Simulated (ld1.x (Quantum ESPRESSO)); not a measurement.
**Probing ld1.x with odd inputs (Hg, PAW)**

A potential is built and tested first. Its input is then changed in one place at a time, on purpose and often against sense, to learn how the program reacts.

Program: ld1.x (Quantum ESPRESSO) 7.5. Reference atom: PW91, fully relativistic, spherical and spin-unpolarised. All values are calculated.

10 further runs of the same task are left out: 8 that didn't finish, 2 set aside as unsound or not needed.

## 1. The design

Typed settings, in words:

```json
{
  "element": "mercury (Hg, Z = 80)",
  "type": "PAW",
  "frozen core": "[Kr] 4d10 4f14",
  "valence charge": "20",
  "reference configuration": "5s2 5p6 5d10 6s0 6p0 (charge +2)",
  "partial waves": "5s (bound): rcut 1.30, rcutus 1.40 bohr; 6s (bound, empty): rcut 1.30, rcutus 1.40 bohr; 5p (bound): rcut 1.35, rcutus 1.55 bohr; 6p (bound, empty): rcut 1.35, rcutus 1.55 bohr; 5d (bound): rcut 1.75, rcutus 2.30 bohr; 5d channel at -0.7 Ry: rcut 1.75, rcutus 2.30 bohr",
  "local potential": "all-electron potential smoothed inside 1.20 bohr (lloc = -1)",
  "core correction": "Bessel-smoothed model core inside 0.70 bohr",
  "augmentation charge": "BESSEL, radius 1.05 bohr"
}
```

An earlier all-electron run gives the scale for the radii.

All-electron outer shells of the reference configuration (PW91, scalar-relativistic, ld1.x):

| shell | level (eV) | outermost node (bohr) | outermost maximum (bohr) |
| --- | --- | --- | --- |
| 5s | -137.54 | 0.47 | 0.82 |
| 4f | -115.20 | – | 0.37 |
| 5p | -85.88 | 0.51 | 0.93 |
| 5d | -28.86 | 0.55 | 1.15 |
| 6s | -23.47 | 1.07 | 2.08 |
| 6p | -15.00 | 1.26 | 2.67 |
| 5f | -3.95 | 0.66 | 5.11 |

## 2. The unchanged input

Input file Hg.in:

```
 &input
   title='Hg', zed=80., rel=2, dft='PW91', iswitch=3,
   config='[Xe] 4f14 5d10 6s0 6p0', rel_dist='average',
   nld=5, rlderiv=2.50, eminld=-12.0, emaxld=5.0, deld=0.04
 /
 &inputp
   pseudotype=3, lpaw=.true., tm=.true., lloc=-1, rcloc=1.20,
   nlcc=.true., new_core_ps=.true., rcore=0.70,
   which_augfun='BESSEL', rmatch_augfun=1.05,
   file_pseudopw='Hg.UPF', file_wfcaegen='ae.wfc', file_wfcncgen='nc.wfc', file_beta='beta', file_chi='chi', file_wfcusgen='us.wfc'
 /
6
5S  1  0   2.00   0.00  1.30  1.40  0.0
6S  2  0   0.00   0.00  1.30  1.40  0.0
5P  2  1   6.00   0.00  1.35  1.55  0.0
6P  3  1   0.00   0.00  1.35  1.55  0.0
5D  3  2  10.00   0.00  1.75  2.30  0.0
5D  3  2   0.00  -0.70  1.75  2.30  0.0
 &test
   configts(1)='5s2 5p6 5d10 6s0 6p0'
 /
```

Run with:

```sh
$ ld1.x < Hg.in > Hg.out
```

What the program wrote to Hg.out (without the banner and most projector matrices):

```text
     Program LD1 v.7.5
     --------------------------- All-electron run ----------------------------

     Hg
     dirac relativistic calculation

     atomic number is 80.00
     dft =PW91   lsd =0 sic =0 latt =0  beta=0.20 tr2=1.0E-14
     Exchange-correlation= PW91
                           (   1   4   2   2   0   0   0)
     mesh =1279 r(mesh) =  98.78773 a.u. xmin = -7.00 dx = 0.01250
     1 Ry =  13.60569312 eV, c = 137.03599908

     n l j   nl                  e(Ry)          e(Ha)          e(eV)
     Spin orbit split results
     1 0 0.5 1S 1( 2.00)     -6105.8376     -3052.9188    -83074.1520
     2 0 0.5 2S 1( 2.00)     -1082.3990      -541.1995    -14726.7888
     2 1 0.5 2P 1( 2.00)     -1038.4189      -519.2095    -14128.4093
     2 1 1.5 2P 1( 4.00)      -895.1990      -447.5995    -12179.8030
     3 0 0.5 3S 1( 2.00)      -257.8993      -128.9496     -3508.8983
     3 1 0.5 3P 1( 2.00)      -238.1254      -119.0627     -3239.8605
     3 1 1.5 3P 1( 4.00)      -206.4022      -103.2011     -2808.2454
     4 0 0.5 4S 1( 2.00)       -57.7998       -28.8999      -786.4064
     4 1 0.5 4P 1( 2.00)       -49.3280       -24.6640      -671.1412
     4 1 1.5 4P 1( 4.00)       -41.6662       -20.8331      -566.8972
     3 2 1.5 3D 1( 4.00)      -173.7267       -86.8634     -2363.6726
     3 2 2.5 3D 1( 6.00)      -166.9313       -83.4657     -2271.2165
     5 0 0.5 5S 1( 2.00)       -10.0850        -5.0425      -137.2139
     5 1 0.5 5P 1( 2.00)        -7.2930        -3.6465       -99.2268
     5 1 1.5 5P 1( 4.00)        -5.9496        -2.9748       -80.9490
     4 2 1.5 4D 1( 4.00)       -27.8380       -13.9190      -378.7558
     4 2 2.5 4D 1( 6.00)       -26.4101       -13.2050      -359.3274
     4 3 2.5 4F 1( 6.00)        -8.6165        -4.3082      -117.2333
     4 3 3.5 4F 1( 8.00)        -8.3083        -4.1541      -113.0395
     5 2 1.5 5D 1( 4.00)        -2.2068        -1.1034       -30.0250
     5 2 2.5 5D 1( 6.00)        -2.0654        -1.0327       -28.1010
     6 0 0.5 6S 1( 0.00)        -1.7249        -0.8625       -23.4689
     6 1 0.5 6P 1( 0.00)        -1.1936        -0.5968       -16.2394
     6 1 1.5 6P 1( 0.00)        -1.0708        -0.5354       -14.5695
     Averaged results
     1 0     1S 1( 2.00)     -6105.8376     -3052.9188    -83074.1520
     2 0     2S 1( 2.00)     -1082.3990      -541.1995    -14726.7888
     2 1     2P 1( 6.00)      -942.9390      -471.4695    -12829.3385
     3 0     3S 1( 2.00)      -257.8993      -128.9496     -3508.8983
     3 1     3P 1( 6.00)      -216.9766      -108.4883     -2952.1171
     4 0     4S 1( 2.00)       -57.7998       -28.8999      -786.4064
     4 1     4P 1( 6.00)       -44.2201       -22.1101      -601.6452
     3 2     3D 1(10.00)      -169.6495       -84.8247     -2308.1989
     5 0     5S 1( 2.00)       -10.0850        -5.0425      -137.2139
     5 1     5P 1( 6.00)        -6.3974        -3.1987       -87.0416
     4 2     4D 1(10.00)       -26.9813       -13.4906      -367.0988
     4 3     4F 1(14.00)        -8.4404        -4.2202      -114.8369
     5 2     5D 1(10.00)        -2.1219        -1.0610       -28.8706
     6 0     6S 1( 0.00)        -1.7249        -0.8625       -23.4689
     6 1     6P 1( 0.00)        -1.1118        -0.5559       -15.1262

     final scf error:  8.8E-15 reached in  34 iterations

     Etot =  -39325.821831 Ry,  -19662.910915 Ha, -535055.063640 eV

     Ekin =   45390.543057 Ry,   22695.271528 Ha,  617569.799518 eV
     Encl =  -99125.733657 Ry,  -49562.866828 Ha,-1348674.312723 eV
     Eh   =   15159.554881 Ry,    7579.777440 Ha,  206256.251587 eV
     Exc  =    -750.186112 Ry,    -375.093056 Ha,  -10206.802022 eV

     normalization and overlap integrals

     s(1S/1S) =  1.000000  <r> =   0.0166  <r2> =    0.0004  r(max) =   0.0102
     s(2S/2S) =  1.000000  <r> =   0.0692  <r2> =    0.0057  r(max) =   0.0589
     s(2P/2P) =  1.000000  <r> =   0.0569  <r2> =    0.0041  r(max) =   0.0442
     s(2P/2P) =  1.000000  <r> =   0.0656  <r2> =    0.0052  r(max) =   0.0513
     s(3S/3S) =  1.000000  <r> =   0.1801  <r2> =    0.0372  r(max) =   0.1662
     s(3P/3P) =  1.000000  <r> =   0.1704  <r2> =    0.0339  r(max) =   0.1561
     s(3P/3P) =  1.000000  <r> =   0.1863  <r2> =    0.0403  r(max) =   0.1704
     s(4S/4S) =  1.000000  <r> =   0.3990  <r2> =    0.1799  r(max) =   0.3746
     s(4P/4P) =  1.000000  <r> =   0.4011  <r2> =    0.1832  r(max) =   0.3746
     s(4P/4P) =  1.000000  <r> =   0.4353  <r2> =    0.2154  r(max) =   0.4037
     s(3D/3D) =  1.000000  <r> =   0.1621  <r2> =    0.0309  r(max) =   0.1327
     s(3D/3D) =  1.000000  <r> =   0.1670  <r2> =    0.0326  r(max) =   0.1378
     s(5S/5S) =  1.000000  <r> =   0.9025  <r2> =    0.9139  r(max) =   0.8336
     s(5P/5P) =  1.000000  <r> =   0.9721  <r2> =    1.0676  r(max) =   0.8763
     s(5P/5P) =  1.000000  <r> =   1.0686  <r2> =    1.2912  r(max) =   0.9565
     s(4D/4D) =  1.000000  <r> =   0.4425  <r2> =    0.2264  r(max) =   0.3987
     s(4D/4D) =  1.000000  <r> =   0.4536  <r2> =    0.2377  r(max) =   0.4088
     s(4F/4F) =  1.000000  <r> =   0.4793  <r2> =    0.2773  r(max) =   0.3653
     s(4F/4F) =  1.000000  <r> =   0.4860  <r2> =    0.2852  r(max) =   0.3699
     s(5D/5D) =  1.000000  <r> =   1.4118  <r2> =    2.3310  r(max) =   1.1394
     s(5D/5D) =  1.000000  <r> =   1.4656  <r2> =    2.5159  r(max) =   1.1829
     s(6S/6S) =  1.000000  <r> =   2.3817  <r2> =    6.3767  r(max) =   2.0761
     s(6P/6P) =  1.000000  <r> =   2.8600  <r2> =    9.2115  r(max) =   2.4731
     s(6P/6P) =  1.000000  <r> =   3.1250  <r2> =   10.9514  r(max) =   2.7332

     ------------------------ End of All-electron run ------------------------

     --------------------- Generating PAW atomic setup --------------------

      Generating local potential from pseudized AE potential:
      Matching radius rcloc =   1.2000

      Local pseudo, rcloc= 1.213 Estimated cut-off energy=    16.72 Ry

      Computing core charge for nlcc:

       r > 0.71 : true rho core
      Core charge pseudized with two Bessel functions
      Integrated core pseudo-charge :  33.28

     Fully relativistic calculation: |psi|^2

     Wfc 5S LC norm =  0.99937730 SC norm =  0.00062269 missing  0.00000000
     Speed at rcutus      1.034 a.u.,  v/c =  0.007545,  (v/c)^2 = -0.00005693

     Wfc 6S LC norm =  0.99990756 SC norm =  0.00008936 missing  0.00000307
     Speed at rcutus      0.948 a.u.,  v/c =  0.006919,  (v/c)^2 =  0.00004787

     Wfc 5P LC norm =  0.99946373 SC norm =  0.00053626 missing  0.00000001
     Speed at rcutus      0.714 a.u.,  v/c =  0.005211,  (v/c)^2 = -0.00002716

     Wfc 5P LC norm =  0.99954891 SC norm =  0.00045105 missing  0.00000004
     Speed at rcutus      0.564 a.u.,  v/c =  0.004116,  (v/c)^2 = -0.00001694

     Wfc 6P LC norm =  0.99993809 SC norm =  0.00006149 missing  0.00000043
     Speed at rcutus      0.721 a.u.,  v/c =  0.005261,  (v/c)^2 =  0.00002768

     Wfc 6P LC norm =  0.99994787 SC norm =  0.00004605 missing  0.00000608
     Speed at rcutus      0.459 a.u.,  v/c =  0.003350,  (v/c)^2 =  0.00001122

     Wfc 5D LC norm =  0.99973867 SC norm =  0.00026126 missing  0.00000007
     Speed at rcutus      0.202 a.u.,  v/c =  0.001477,  (v/c)^2 =  0.00000218

     Wfc 5D LC norm =  0.99975692 SC norm =  0.00024177 missing  0.00000131
     Speed at rcutus      0.268 a.u.,  v/c =  0.001959,  (v/c)^2 =  0.00000384
      Wfc-us  5S rcutus= 1.409  Estimated cut-off energy=    27.87 Ry
      Wfc-us  6S rcutus= 1.409  Estimated cut-off energy=    55.67 Ry
      Wfc-us  5P rcutus= 1.557  Estimated cut-off energy=    35.68 Ry
      Wfc-us  5P rcutus= 1.557  Estimated cut-off energy=    34.95 Ry
      Wfc-us  6P rcutus= 1.557  Estimated cut-off energy=    66.12 Ry
      Wfc-us  6P rcutus= 1.557  Estimated cut-off energy=    63.12 Ry
      Wfc-us  5D rcutus= 2.323  Estimated cut-off energy=    22.40 Ry
      Wfc-us  5D rcutus= 2.323  Estimated cut-off energy=    22.29 Ry
      Wfc-us  5D rcutus= 2.323  Estimated cut-off energy=    39.22 Ry
      Wfc-us  5D rcutus= 2.323  Estimated cut-off energy=    38.64 Ry

     Required augmentation: BESSEL   radius:    1.050000
     Suggested rho cutoff for augmentation:  88.86 Ry

     Estimated PAW energy =-1019.932121 Ryd

     The PAW screened D coefficients
    28.66590    13.69617     0.00000     0.00000     0.00000     0.00000
     0.00000     0.00000     0.00000     0.00000
    13.69617     6.46887     0.00000     0.00000     0.00000     0.00000
     0.00000     0.00000     0.00000     0.00000
     0.00000     0.00000     3.05902     0.00000     4.60188     0.00000
     0.00000     0.00000     0.00000     0.00000
     0.00000     0.00000     0.00000     5.46259     0.00000     3.47095
     0.00000     0.00000     0.00000     0.00000
     0.00000     0.00000     4.60188     0.00000     3.02781     0.00000
     0.00000     0.00000     0.00000     0.00000
     0.00000     0.00000     0.00000     3.47095     0.00000     1.68812
     0.00000     0.00000     0.00000     0.00000
     0.00000     0.00000     0.00000     0.00000     0.00000     0.00000
    -1.10737     0.00000     0.92005     0.00000
     0.00000     0.00000     0.00000     0.00000     0.00000     0.00000
     0.00000    -0.88954     0.00000     0.72054
     0.00000     0.00000     0.00000     0.00000     0.00000     0.00000
     0.92005     0.00000     1.68432     0.00000
     0.00000     0.00000     0.00000     0.00000     0.00000     0.00000
     0.00000     0.72054     0.00000     1.26232

     The PAW descreened D coefficients (US)
     4.75857     1.18548     0.00000     0.00000     0.00000     0.00000
     0.00000     0.00000     0.00000     0.00000
     1.18548    -0.01434     0.00000     0.00000     0.00000     0.00000
     0.00000     0.00000     0.00000     0.00000
     0.00000     0.00000     6.44596     0.00000    -2.12054     0.00000
     0.00000     0.00000     0.00000     0.00000
     0.00000     0.00000     0.00000     3.23475     0.00000    -0.98951
     0.00000     0.00000     0.00000     0.00000
     0.00000     0.00000    -2.12054     0.00000    -3.69713     0.00000
     0.00000     0.00000     0.00000     0.00000
     0.00000     0.00000     0.00000    -0.98951     0.00000    -1.39335
     0.00000     0.00000     0.00000     0.00000
     0.00000     0.00000     0.00000     0.00000     0.00000     0.00000
    16.31538     0.00000    -1.73791     0.00000
     0.00000     0.00000     0.00000     0.00000     0.00000     0.00000
     0.00000    14.79983     0.00000     0.14734
     0.00000     0.00000     0.00000     0.00000     0.00000     0.00000
    -1.73791     0.00000   -19.25974     0.00000
     0.00000     0.00000     0.00000     0.00000     0.00000     0.00000
     0.00000     0.14734     0.00000   -12.30988

     ------------------- End of pseudopotential generation -------------------

     [... the all-electron block is printed once more ...]


     Computing logarithmic derivative in   2.48866
     Computing logarithmic derivative in   2.48866
     Computing the partial wave expansion
     R is outside the sphere for l=    0 j= 0.50
     R is outside the sphere for l=    0 j= 0.50
     R is outside the sphere for l=    1 j= 0.50
     R is outside the sphere for l=    1 j= 0.50
     R is outside the sphere for l=    1 j= 1.50
     R is outside the sphere for l=    1 j= 1.50
     R is outside the sphere for l=    2 j= 1.50
     R is outside the sphere for l=    2 j= 1.50
     R is outside the sphere for l=    2 j= 2.50
     R is outside the sphere for l=    2 j= 2.50

     ---------------------- Testing the pseudopotential ----------------------

     Hg
     dirac relativistic calculation

     atomic number is 80.00   valence charge is 20.00
     dft = SLA  PW   GGX  GGC   lsd =0 sic =0 latt =0  beta=0.20 tr2=1.0E-14
     mesh =1279 r(mesh) =  98.78773 xmin = -7.00 dx = 0.01250

     n l  j  nl             e AE (Ry)       e PS (Ry)    De AE-PS (Ry)
     1 0 0.5 5S   1( 2.00)      -10.08504      -10.08504        0.00000
     2 1 0.5 5P   1( 2.00)       -7.29303       -7.29304        0.00000
     2 1 1.5 5P   1( 4.00)       -5.94964       -5.94965        0.00001
     3 2 1.5 5D   1( 4.00)       -2.20679       -2.20680        0.00001
     3 2 2.5 5D   1( 6.00)       -2.06538       -2.06539        0.00001
     2 0 0.5 6S   1( 0.00)       -1.72493       -1.72493       -0.00000
     3 1 0.5 6P   1( 0.00)       -1.19357       -1.19356       -0.00002
     3 1 1.5 6P   1( 0.00)       -1.07084       -1.07084       -0.00000

     eps = 4.6E-15  iter = 10

     Etot =  -39325.821831 Ry,  -19662.910915 Ha, -535055.063640 eV
     Etotps = -1019.932112 Ry,    -509.966056 Ha,  -13876.883321 eV

     Ekin =     528.188591 Ry,     264.094295 Ha,    7186.371877 eV
     Encl =   -1034.005894 Ry,    -517.002947 Ha,  -14068.366886 eV
     Ehrt =     236.071300 Ry,     118.035650 Ha,    3211.913657 eV
     Ecxc =    -750.186108 Ry,    -375.093054 Ha,  -10206.801969 eV
     (Ecc =    -160.169425 Ry,     -80.084712 Ha,   -2179.216038 eV)

     ---------------------- End of pseudopotential test ----------------------
```

It took 2.5 s on 1 thread, shared host. (Generation and the later configuration tests together.)

(Continued in part 2 of 2.)
